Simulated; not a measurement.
C2H2BF, SMILES FB1C=C1, a single point in a Gaussian basis

With the Python package of the program (0.2.0).

Interactive session:
```pycon
>>> import dft as az
>>> from ase import Atoms
>>> import numpy as np
>>> atoms = Atoms(["F", "B", "C", "C", "H", "H"], positions=[
...     [-1.0916, -1.9522, 0.4927],
...     [-0.4218, -0.6981, 0.1712],
...     [0.8082, 0.1036, 0.0798],
...     [-0.2879, 0.726, -0.3155],
...     [1.9153, 0.1549, 0.2255],
...     [-0.8801, 1.6018, -0.6999],
... ])
>>> geometry = az.Crystal.molecule_from_ase(atoms)
>>> base = (
...     geometry.calculation()
...     .basis(gaussian="def2-TZVPP")
...     .functional("LC-wPBE")
...     .forces()
... )
>>> print(base.to_yaml())
crystal:
  periodic: [false, false, false]
  atoms:
    - { symbol: F, position_ang: [-1.0916, -1.9522, 0.4927] }
    - { symbol: B, position_ang: [-0.4218, -0.6981, 0.1712] }
    - { symbol: C, position_ang: [0.8082, 0.1036, 0.0798] }
    - { symbol: C, position_ang: [-0.2879, 0.726, -0.3155] }
    - { symbol: H, position_ang: [1.9153, 0.1549, 0.2255] }
    - { symbol: H, position_ang: [-0.8801, 1.6018, -0.6999] }
basis:
  gaussian:
    orbitals: def2-TZVPP
hamiltonian:
  xc: lc_wpbe
output:
  forces: true
>>> done = base.run(threads=1, pin="off")

>>> r = done.report
>>> r["reference_energy_ev"]
-5497.15476119529
>>> r["free_energy_ev"]
-5497.15476119529
>>> r["published_state_doubts"]
[]
>>> for key in ("converged", "free_energy_ev", "reference_energy_ev", "n_frozen", "n_occupied", "n_virtual"):
...     print(f"{key:22s} {r[key]}")
...
converged              True
free_energy_ev         -5497.15476119529
reference_energy_ev    -5497.15476119529
n_frozen               0
n_occupied             [14, 14]
n_virtual              [138, 138]
>>> field = r["mean_field"]
>>> print("<S^2> =", round(abs(field["state"]["spin_squared"]), 4), " relativity:", field["relativity"])
<S^2> = 0.0  relativity: none
>>> print("passes:", field["passes"])
passes: {'evaluations': 15, 'products': 14}
>>> if "symmetry" in field:
...     print("occupied orbitals by irrep:", field["symmetry"]["occupied"])
...
occupied orbitals by irrep: [{'A': 14}, {'A': 14}]
>>> symbols = [site.symbol for site in geometry.cartesian_sites]
>>> forces = np.array(r["forces_ev_ang"])
>>> print("largest force", round(float(np.linalg.norm(forces, axis=1).max()), 4), "eV/A, rms", round(float(np.sqrt((forces ** 2).mean())), 4))
largest force 4.1169 eV/A, rms 1.5821
>>> charges = r["charge_distribution"]
>>> print("dipole moment", round(4.803205 * float(np.linalg.norm(charges["dipole_moment_e_ang"])), 3), "D")
dipole moment 2.444 D
>>> print("Mulliken:", [(s, round(q, 3)) for s, q in zip(symbols, charges["mulliken_charges_e"])])
Mulliken: [('F', -0.282), ('B', 0.092), ('C', -0.051), ('C', -0.104), ('H', 0.16), ('H', 0.185)]
```

Caveats:
- Total energies depend on the basis set; only differences at equal settings carry meaning.
- The geometry is a force-field or estimated start, not a minimum of this method, and the basis set is short of its limit.
- Finished in 5.6 s on 1 thread of Intel(R) Xeon(R) Platinum 8375C CPU @ 2.90GHz (Ice Lake), on a shared host, peak memory 0.25 GiB.

(Lines on the test bed's own set-up are left out of the output.)
